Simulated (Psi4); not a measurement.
**CH4AlClO (SMILES C[O][AlH][Cl]): CCSD(T)/6-31G(d) (spherical functions)**

What is the vertical singlet–triplet gap of CH4AlClO at CCSD(T)/6-31G* (spherical functions)? 

The calculation is run with Psi4 1.11.

13 further runs of the same task are left out: 12 that didn't finish, 1 set aside as unsound or not needed.

### Step 1. The molecule

CH4AlClO has 8 atoms, charge 0, and is taken as a singlet. As SMILES, `C[O][AlH][Cl]`. Geometry: relaxed at PBE0-D4/def2-TZVP. This is one conformer, not always the lowest.

Bond lengths: C1–O2 1.400 Å, O2–Al3 1.672 Å, Al3–Cl4 2.097 Å, C1–H5 1.094 Å, C1–H6 1.096 Å, C1–H7 1.094 Å, Al3–H8 1.563 Å. Angles: C1–O2–Al3 136.5°, O2–Al3–Cl4 118.9°, O2–C1–H5 109.9°, O2–C1–H6 112.3°, O2–C1–H7 109.8°, O2–Al3–H8 119.8°, Cl4–Al3–H8 121.3°, H5–C1–H6 108.3°, H5–C1–H7 108.0°, H6–C1–H7 108.3°.

### Step 2. A single-point energy at CCSD(T)/6-31G(d) (spherical functions)

ch4alclo.xyz

```xyz
8
CH4AlClO
C      0.132200     1.250600     0.263000
O      0.645300     0.052000    -0.246000
Al     0.103400    -1.519700    -0.426600
Cl    -1.829000    -2.007800     0.224400
H      0.118400     2.012400    -0.522500
H     -0.886500     1.136200     0.650000
H      0.770200     1.612600     1.075000
H      1.038000    -2.593300    -1.072900
```

run.py

```python
import psi4

psi4.set_memory('2200 MB')
psi4.set_num_threads(1)
psi4.core.set_output_file('output.dat', False)

with open('ch4alclo.xyz') as f:
    atoms = ''.join(f.readlines()[2:])
molecule = psi4.geometry('0 1\n' + atoms + 'symmetry c1\nno_reorient\nno_com')

psi4.set_options({
    'basis': '6-31G*',
    'puream': True,
    'e_convergence': 1e-09,
    'd_convergence': 1e-08,
    'scf_type': 'pk',
    'num_frozen_docc': 12,
})

result = psi4.energy('ccsd(t)')
print(f'ccsd(t) energy: {result:.10f} Eh')
for k, v in sorted(psi4.core.scalar_variables().items()):
    print(f'{k:45s} {v:18.10f}')
```

Started as:

```sh
$ python run.py
```

output.dat:

```text
[...]
  Running in c1 symmetry.
[...]
  Nuclear repulsion =  196.040773346777712
[...]
  Multiplicity = 1
[...]
  Nalpha       = 24
  Nbeta        = 24
[...]
    Number of basis functions: 72
[...]
   @RHF iter   1:  -816.46349635526371   -9.06731e-01   6.07429e-03 DIIS/ADIIS
[...]
   @RHF iter  11:  -816.55339231255857   -3.06954e-12   5.41955e-09 DIIS
[...]
    Orbital Energies [Eh]
    ---------------------
    Doubly Occupied:
       1A   -104.799427     2A    -58.502430     3A    -20.550015
       4A    -11.277078     5A    -10.540653     6A     -8.008410
       7A     -8.006691     8A     -8.006482     9A     -4.926740
      10A     -3.242202    11A     -3.240952    12A     -3.238898
      13A     -1.335327    14A     -1.077407    15A     -0.923311
      16A     -0.663248    17A     -0.625128    18A     -0.620125
      19A     -0.552393    20A     -0.487242    21A     -0.471840
      22A     -0.459461    23A     -0.453756    24A     -0.450248
[...]
  @RHF Final Energy:  -816.55339231255857
   => Energetics <=
    Nuclear Repulsion Energy =            196.0407733467777120
    One-Electron Energy =               -1520.2693995672943856
    Two-Electron Energy =                 507.6752339079579883
    Total Energy =                       -816.5533923125585716
[...]
 Multipole Moments:
 ------------------------------------------------------------------------------------
     Multipole            Electronic (a.u.)      Nuclear  (a.u.)        Total (a.u.)
 ------------------------------------------------------------------------------------
 L = 1.  Multiply by 2.5417464519 to convert [e a0] to [Debye]
 Dipole X            :         43.2699393          -42.9971275            0.2728118
 Dipole Y            :         83.1902626          -82.7722720            0.4179907
 Dipole Z            :          3.7596780           -3.7632006           -0.0035226
 Magnitude           :                                                    0.4991542
[...]
      * MP2 total energy                      = -817.034715023018521
[...]
      * CCSD total energy                     = -817.071933371965656
[...]
      * CCSD(T) total energy                  = -817.083749376433389
```

Standard output:

```text
ccsd(t) energy: -817.0837493764 Eh
(T) CORRECTION ENERGY                              -0.0118160045
CC D1 DIAGNOSTIC                                    0.0452422164
CC D2 DIAGNOSTIC                                    0.1318931957
CC NEW D1 DIAGNOSTIC                                0.0452422164
CC T1 DIAGNOSTIC                                    0.0131223154
CCSD CORRELATION ENERGY                            -0.5185410594
CCSD DOUBLES ENERGY                                -0.5185410594
CCSD ITERATIONS                                    17.0000000000
CCSD OPPOSITE-SPIN CORRELATION ENERGY              -0.4071929276
CCSD SAME-SPIN CORRELATION ENERGY                  -0.1113481318
CCSD SINGLES ENERGY                                 0.0000000000
CCSD TOTAL ENERGY                                -817.0719333720
CCSD(T) CORRELATION ENERGY                         -0.5303570639
CCSD(T) TOTAL ENERGY                             -817.0837493764
CURRENT CORRELATION ENERGY                         -0.5303570639
CURRENT ENERGY                                   -817.0837493764
CURRENT REFERENCE ENERGY                         -816.5533923126
DD SOLVATION ENERGY                                 0.0000000000
HF KINETIC ENERGY                                 816.6809630482
HF POTENTIAL ENERGY                             -1633.2343553608
HF TOTAL ENERGY                                  -816.5533923126
HF VIRIAL RATIO                                     1.9998437937
MP2 CORRELATION ENERGY                             -0.4813227105
MP2 DOUBLES ENERGY                                 -0.4813227105
MP2 OPPOSITE-SPIN CORRELATION ENERGY               -0.3602432497
MP2 SAME-SPIN CORRELATION ENERGY                   -0.1210794607
MP2 SINGLES ENERGY                                 -0.0000000000
MP2 TOTAL ENERGY                                 -817.0347150230
NUCLEAR REPULSION ENERGY                          196.0407733468
ONE-ELECTRON ENERGY                             -1520.2693995673
PCM POLARIZATION ENERGY                             0.0000000000
PE ENERGY                                           0.0000000000
SCF ITERATION ENERGY                             -816.5533923126
SCF ITERATIONS                                     11.0000000000
SCF TOTAL ENERGY                                 -816.5533923126
TWO-ELECTRON ENERGY                               507.6752339080
```

Wall time 18 s (1 thread of AMD EPYC 7R43 (Zen 3), shared host); peak memory 0.35 GiB.

### Step 3. The triplet at the same level

ch4alclo_ase.py

```python
import numpy as np
from ase.calculators.psi4 import Psi4
from ase import Atoms

a = Atoms(['C', 'O', 'Al', 'Cl', 'H', 'H', 'H', 'H'], positions=[
    [0.132200, 1.250600, 0.263000],
    [0.645300, 0.052000, -0.246000],
    [0.103400, -1.519700, -0.426600],
    [-1.829000, -2.007800, 0.224400],
    [0.118400, 2.012400, -0.522500],
    [-0.886500, 1.136200, 0.650000],
    [0.770200, 1.612600, 1.075000],
    [1.038000, -2.593300, -1.072900],
])
calc = Psi4(atoms=a, method='ccsd(t)', basis='6-31G*', memory='2200MB', num_threads=1, charge=0, multiplicity=3, label='calc', reference='uhf')
calc.psi4.set_options({'puream': True, 'e_convergence': 1e-09, 'd_convergence': 1e-08, 'scf_type': 'pk', 'num_frozen_docc': 12, 'maxiter': 100})
a.calc = calc

print(f'energy: {a.get_potential_energy():.6f} eV')
```

Started as:

```sh
$ python ch4alclo_ase.py
```

calc.dat:

```text
[...]
  Running in c1 symmetry.
[...]
  Nuclear repulsion =  196.040773346777712
[...]
  Multiplicity = 3
[...]
  Nalpha       = 25
  Nbeta        = 23
[...]
    Number of basis functions: 72
[...]
   @UHF iter   1:  -816.16946822086936   -6.12703e-01   6.41267e-03 DIIS/ADIIS
[...]
   @UHF iter  18:  -816.29091512288528   -6.48015e-12   9.13022e-09 DIIS
[...]
   @S^2 Observed:                2.003621592E+00
[...]
    Orbital Energies [Eh]
    ---------------------
    Alpha Occupied:
       1A   -104.801590     2A    -58.518013     3A    -20.527319
       4A    -11.264810     5A    -10.541462     6A     -8.010103
       7A     -8.007837     8A     -8.007230     9A     -4.946233
      10A     -3.265090    11A     -3.264392    12A     -3.258100
      13A     -1.318653    14A     -1.076615    15A     -0.909178
      16A     -0.780468    17A     -0.638035    18A     -0.615485
      19A     -0.601095    20A     -0.532083    21A     -0.476426
      22A     -0.466023    23A     -0.448338    24A     -0.442964
      25A     -0.183071
    Alpha Virtual:
[...]
  @UHF Final Energy:  -816.29091512288528
   => Energetics <=
    Nuclear Repulsion Energy =            196.0407733467777120
    One-Electron Energy =               -1519.9739836522539917
    Two-Electron Energy =                 507.6422951825909990
    Total Energy =                       -816.2909151228852807
  UHF NO Occupations:
  HONO-2 :   23  A 1.9991726
  HONO-1 :   24  A 1.0000000
[...]
 Multipole Moments:
 ------------------------------------------------------------------------------------
     Multipole            Electronic (a.u.)      Nuclear  (a.u.)        Total (a.u.)
 ------------------------------------------------------------------------------------
 L = 1.  Multiply by 2.5417464519 to convert [e a0] to [Debye]
 Dipole X            :         -2.5479285            3.5374040            0.9894755
 Dipole Y            :         -7.8258601            7.1758341           -0.6500260
 Dipole Z            :         -0.9593623            0.3982387           -0.5611236
 Magnitude           :                                                    1.3101356
[...]
      * MP2 total energy                      = -816.765324191167338
[...]
      * CCSD total energy                     = -816.804387118030036
[...]
      * CCSD(T) total energy                     = -816.819258768670124
```

Standard output:

```text
energy: -22226.784162 eV
```

Wall time 91 s (1 thread of AMD EPYC 7R43 (Zen 3), shared host); peak memory 0.38 GiB.

### Step 4. What came out

Level: CCSD(T)/6-31G* (spherical functions), 12 core orbitals frozen.

```
                                                           quantity          value
                                              singlet: total energy  -817.08375 Eh
                       singlet: HOMO energy (Hartree–Fock orbitals)      -12.25 eV
                       singlet: LUMO energy (Hartree–Fock orbitals)        1.97 eV
                     singlet: HOMO–LUMO gap (Hartree–Fock orbitals)       14.22 eV
              singlet: correlation energy (12 core orbitals frozen)     -530.4 mEh
                                            singlet: (T) correction     -11.82 mEh
                                             singlet: T1 diagnostic          0.013
                                              triplet: total energy  -816.81926 Eh
triplet: HOMO energy (Hartree–Fock orbitals) (highest over α and β)       -4.98 eV
 triplet: LUMO energy (Hartree–Fock orbitals) (lowest over α and β)       -4.02 eV
              triplet: correlation energy (12 core orbitals frozen)     -528.3 mEh
                                            triplet: (T) correction     -14.87 mEh
                         triplet: ⟨S²⟩ of the reference determinant          2.004
                                             triplet: T1 diagnostic          0.084
                   vertical energy of the triplet above the singlet       7.197 eV
```

In words: At this shape the triplet lies 7.20 eV (694 kJ/mol) above the singlet. The triples (singlet) make up 2.2 % of the correlation energy. The T1 diagnostic (triplet) of 0.084 is above the customary mark for such species, so a single reference may not serve. The triples (triplet) make up 2.8 % of the correlation energy.
